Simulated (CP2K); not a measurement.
**B3LYP/cc-pVDZ run of BNH3F3 (SMILES [NH3+][B-](F)(F)F)**

Aim: the energy change on altering one bond length of BNH3F3 at B3LYP/cc-pVDZ, from 2 runs. 

Program for the calculation: CP2K 2026.2.

1 further run of the same task is left out (set aside as unsound or not needed).

### 1 Starting point

BNH3F3 has 8 atoms, charge 0, and is taken as a singlet. As SMILES, `[NH3+][B-](F)(F)F`. Geometry: relaxed at PBE0-D4/def2-TZVP.

Bond lengths: N1–B2 1.674 Å, B2–F3 1.368 Å, B2–F4 1.368 Å, B2–F5 1.368 Å, N1–H6 1.015 Å, N1–H7 1.015 Å, N1–H8 1.015 Å. Some angles: N1–B2–F3 104.1°, N1–B2–F4 104.1°, N1–B2–F5 104.1°, F3–B2–F4 114.2°, F3–B2–F5 114.2°, F4–B2–F5 114.2°, B2–N1–H6 110.1°, B2–N1–H7 110.1°, B2–N1–H8 110.1°, H6–N1–H7 108.9°.

### 2 A single-point energy at B3LYP/cc-pVDZ

Input file molecule.xyz:

```xyz
8

N     -0.501800    -0.052400     0.645700
B      0.531500     0.038700    -0.668100
F      1.521100    -0.860400    -0.378100
F     -0.251400    -0.312100    -1.733900
F      0.943600     1.343300    -0.679400
H     -1.280300     0.587300     0.522000
H     -0.006300     0.194600     1.496700
H     -0.864300    -0.996100     0.739300
```

Input file run.inp:

```
&force_eval
  method QUICKSTEP
  &dft
    basis_set_file_name ./cc_pvdz.basis
    potential_file_name POTENTIAL
    charge 0
    multiplicity 1
    &qs
      method GAPW
      eps_default 1.0E-10
    &end
    # plane-wave cutoff in Ry
    &mgrid
      cutoff 280
      rel_cutoff 50
      ngrids 4
    &end
    # isolated system
    &poisson
      periodic NONE
      poisson_solver MULTIPOLE
    &end
    &scf
      scf_guess ATOMIC
      eps_scf 1.0E-07
      max_scf 100
      added_mos 10
      &diagonalization
        algorithm STANDARD
      &end
      &mixing
        method DIRECT_P_MIXING
        alpha 0.4
      &end
    &end
    &xc
      &xc_functional
        &hyb_gga_xc_b3lyp
        &end
      &end
      # exact exchange
      &hf
        fraction 0.2
        &screening
          eps_schwarz 1.0E-10
          screen_on_initial_p F
        &end
        &interaction_potential
          potential_type COULOMB
        &end
        &memory
          max_memory 1050
        &end
      &end
    &end
    &print
      &moments
        periodic F
        reference COM
        max_moment 1
      &end
      &mo ON
        energies T
        occupation_numbers T
        ndigits 6
        &each
          qs_scf 0
        &end
        add_last NUMERIC
      &end
      &lowdin ON
      &end
      &hirshfeld OFF
      &end
    &end
  &end
  # atoms, cell and kinds
  &subsys
    # vacuum box
    &cell
      abc [angstrom] 9.8 9.3 10.2
      periodic NONE
    &end
    &topology
      coord_file_name molecule.xyz
      coord_file_format XYZ
      &center_coordinates
      &end
    &end
    &kind N
      basis_set cc-pVDZ
      potential ALL
      lebedev_grid 194
      radial_grid 100
    &end
    &kind B
      basis_set cc-pVDZ
      potential ALL
      lebedev_grid 194
      radial_grid 100
    &end
    &kind F
      basis_set cc-pVDZ
      potential ALL
      lebedev_grid 194
      radial_grid 100
    &end
    &kind H
      basis_set cc-pVDZ
      potential ALL
      lebedev_grid 194
      radial_grid 100
    &end
  &end
&end

&global
  project run
  run_type ENERGY
  print_level MEDIUM
&end
```

The run is started by

```console
$ OMP_NUM_THREADS=1 cp2k.psmp -i run.inp > run.out 2>&1
```

The program printed:

```text
CP2K| version string:                                       CP2K version 2026.2
[...]
 GLOBAL| Method name                                                        CP2K
[...]
 GLOBAL| Run type                                                         ENERGY
[...]
 DFT| Spin restricted Kohn-Sham (RKS) calculation                            RKS
 DFT| Multiplicity                                                             1
[...]
 DFT| Charge                                                                   0
[...]
 FUNCTIONAL| HYB_GGA_XC_B3LYP:
[...]
 QS| Method:                                                                GAPW
[...]
 QS| Density cutoff [a.u.]:                                                140.0
[...]
 QS| Relative density cutoff [a.u.]:                                        25.0
[...]
                             - Atoms:                                          8
[...]
                             - Spherical basis functions:                     85
[...]
 Number of electrons:                                                         42
[...]
     1 P_Mix/Diag. 0.40E+00   10.8     1.04296555      -381.6910199212 -3.82E+02
[...]
    14 DIIS/Diag.  0.58E-07    2.5     0.00000005      -381.1634738570 -1.14E-13
  *** SCF run converged in    14 steps ***
[...]
  Overlap energy of the core charge distribution:               0.00000591850808
  Self energy of the core charge distribution:               -381.97350548299426
  Core Hamiltonian energy:                                    -25.85142617309949
  Hartree energy:                                              84.14629758764495
  Exchange-correlation energy:                                -12.63330715409519
  Hartree-Fock Exchange energy:                                -8.39068536988070
[...]
                     Mulliken Population Analysis
 #  Atom  Element  Kind  Atomic population                           Net charge
       1     N        1          6.926287                              0.073713
       2     B        2          4.869238                              0.130762
       3     F        3          9.197359                             -0.197359
       4     F        3          9.197575                             -0.197575
       5     F        3          9.197096                             -0.197096
       6     H        4          0.870809                              0.129191
       7     H        4          0.870585                              0.129415
       8     H        4          0.871051                              0.128949
 # Total charge                             42.000000                  0.000000
[...]
  Dipole moment [Debye]
    X= -0.3836700E+01 Y= -0.3399685E+00 Z=  0.4874532E+01  Total=      6.2126412
 ENERGY| Total FORCE_EVAL ( QS ) energy [hartree]           -381.163473856950418
[...]
```

Wall time 45 s (1 thread of Intel Xeon Platinum 8259CL at 2.50GHz (Skylake/Cascade Lake), shared host); peak memory 0.61 GiB.

### 3 The distorted shape, same level

Input file qs.inp:

```
&GLOBAL
  PROJECT qs
  RUN_TYPE ENERGY
  PRINT_LEVEL MEDIUM
&END GLOBAL

&FORCE_EVAL
  METHOD QS
  &DFT
    BASIS_SET_FILE_NAME ./cc_pvdz.basis
    POTENTIAL_FILE_NAME POTENTIAL
    CHARGE 0
    MULTIPLICITY 1
    &QS
      METHOD GAPW
      EPS_DEFAULT 1.0E-10
    &END QS
    &MGRID
      CUTOFF 280
      REL_CUTOFF 50
      NGRIDS 4
    &END MGRID
    ! isolated system
    &POISSON
      PERIODIC NONE
      POISSON_SOLVER MULTIPOLE
    &END POISSON
    &SCF
      SCF_GUESS ATOMIC
      EPS_SCF 1.0E-07
      MAX_SCF 100
      ADDED_MOS 3
      &DIAGONALIZATION
        ALGORITHM STANDARD
      &END DIAGONALIZATION
      &MIXING
        METHOD DIRECT_P_MIXING
        ALPHA 0.4
      &END MIXING
    &END SCF
    ! exchange and correlation
    &XC
      &XC_FUNCTIONAL
        &HYB_GGA_XC_B3LYP
        &END HYB_GGA_XC_B3LYP
      &END XC_FUNCTIONAL
      ! exact exchange
      &HF
        FRACTION 0.2
        &SCREENING
          EPS_SCHWARZ 1.0E-10
          SCREEN_ON_INITIAL_P F
        &END SCREENING
        &INTERACTION_POTENTIAL
          POTENTIAL_TYPE COULOMB
        &END INTERACTION_POTENTIAL
        &MEMORY
          MAX_MEMORY 1050
        &END MEMORY
      &END HF
    &END XC
    &PRINT
      &MOMENTS
        PERIODIC F
        REFERENCE COM
        MAX_MOMENT 1
      &END MOMENTS
      &MO ON
        ENERGIES T
        OCCUPATION_NUMBERS T
        NDIGITS 6
        &EACH
          QS_SCF 0
        &END EACH
        ADD_LAST NUMERIC
      &END MO
      &LOWDIN ON
      &END LOWDIN
      &HIRSHFELD OFF
      &END HIRSHFELD
    &END PRINT
  &END DFT
  ! atoms, cell and kinds
  &SUBSYS
    ! vacuum box
    &CELL
      ABC [angstrom] 9.8 9.3 10.9
      PERIODIC NONE
    &END CELL
    &COORD
      N      4.277800     4.424000     5.873920
      B      5.311100     4.515100     4.560120
      F      6.300700     3.616000     4.850120
      F      4.528200     4.164300     3.494320
      F      5.723200     5.819700     4.548820
      H      3.499300     5.063700     5.750220
      H      5.169677     4.868588     7.405680
      H      3.915300     3.480300     5.967520
    &END COORD
    &KIND N
      BASIS_SET cc-pVDZ
      POTENTIAL ALL
      LEBEDEV_GRID 194
      RADIAL_GRID 100
    &END KIND
    &KIND B
      BASIS_SET cc-pVDZ
      POTENTIAL ALL
      LEBEDEV_GRID 194
      RADIAL_GRID 100
    &END KIND
    &KIND F
      BASIS_SET cc-pVDZ
      POTENTIAL ALL
      LEBEDEV_GRID 194
      RADIAL_GRID 100
    &END KIND
    &KIND H
      BASIS_SET cc-pVDZ
      POTENTIAL ALL
      LEBEDEV_GRID 194
      RADIAL_GRID 100
    &END KIND
  &END SUBSYS
&END FORCE_EVAL
```

The run is started by

```console
$ OMP_NUM_THREADS=1 cp2k.psmp qs.inp > qs.out
```

The program printed:

```text
CP2K| version string:                                       CP2K version 2026.2
[...]
 GLOBAL| Method name                                                        CP2K
[...]
 GLOBAL| Run type                                                         ENERGY
[...]
 DFT| Spin restricted Kohn-Sham (RKS) calculation                            RKS
 DFT| Multiplicity                                                             1
[...]
 DFT| Charge                                                                   0
[...]
 FUNCTIONAL| HYB_GGA_XC_B3LYP:
[...]
 QS| Method:                                                                GAPW
[...]
 QS| Density cutoff [a.u.]:                                                140.0
[...]
 QS| Relative density cutoff [a.u.]:                                        25.0
[...]
                             - Atoms:                                          8
[...]
                             - Spherical basis functions:                     85
[...]
 Number of electrons:                                                         42
[...]
     1 P_Mix/Diag. 0.40E+00   10.8     1.03137809      -381.4251917853 -3.81E+02
[...]
    16 DIIS/Diag.  0.58E-07    2.6     0.00000004      -381.0259288253 -2.84E-13
  *** SCF run converged in    16 steps ***
[...]
  Overlap energy of the core charge distribution:               0.00000574138696
  Self energy of the core charge distribution:               -381.97350548299426
  Core Hamiltonian energy:                                    -26.26791716104461
  Hartree energy:                                              84.53914299812678
  Exchange-correlation energy:                                -12.49532798445882
  Hartree-Fock Exchange energy:                                -8.34521457384995
[...]
                     Mulliken Population Analysis
 #  Atom  Element  Kind  Atomic population                           Net charge
       1     N        1          7.069682                             -0.069682
       2     B        2          4.853196                              0.146804
       3     F        3          9.197586                             -0.197586
       4     F        3          9.182835                             -0.182835
       5     F        3          9.197295                             -0.197295
       6     H        4          0.857406                              0.142594
       7     H        4          0.784377                              0.215623
       8     H        4          0.857623                              0.142377
 # Total charge                             42.000000                 -0.000000
[...]
  Dipole moment [Debye]
    X= -0.3520751E+01 Y= -0.2181366E+00 Z=  0.5157630E+01  Total=      6.2485532
 ENERGY| Total FORCE_EVAL ( QS ) energy [hartree]           -381.025928825340088
[...]
```

Wall time 56 s (1 thread of Intel Xeon Platinum 8259CL at 2.50GHz (Skylake/Cascade Lake), shared host); peak memory 0.65 GiB.

### 4 What came out

Level: B3LYP/cc-pVDZ.

```
                                                         quantity          value
                                        first shape: total energy  -381.16347 Eh
                                       first shape: dipole moment         6.21 D
                                         first shape: HOMO energy       -9.31 eV
                                         first shape: LUMO energy        0.10 eV
                                       first shape: HOMO–LUMO gap        9.40 eV
                                    distorted shape: total energy  -381.02593 Eh
                                   distorted shape: dipole moment         6.25 D
                                     distorted shape: HOMO energy       -9.25 eV
                                     distorted shape: LUMO energy       -4.80 eV
                                   distorted shape: HOMO–LUMO gap        4.45 eV
energy change with the N1–H7 bond stretched from 1.015 to 1.827 Å       3.743 eV
```

In words: With the N1–H7 bond stretched from 1.015 to 1.827 Å the energy rises by 3.74 eV (361 kJ/mol). The first shape isn't relaxed at this level, so the change isn't measured from a minimum.
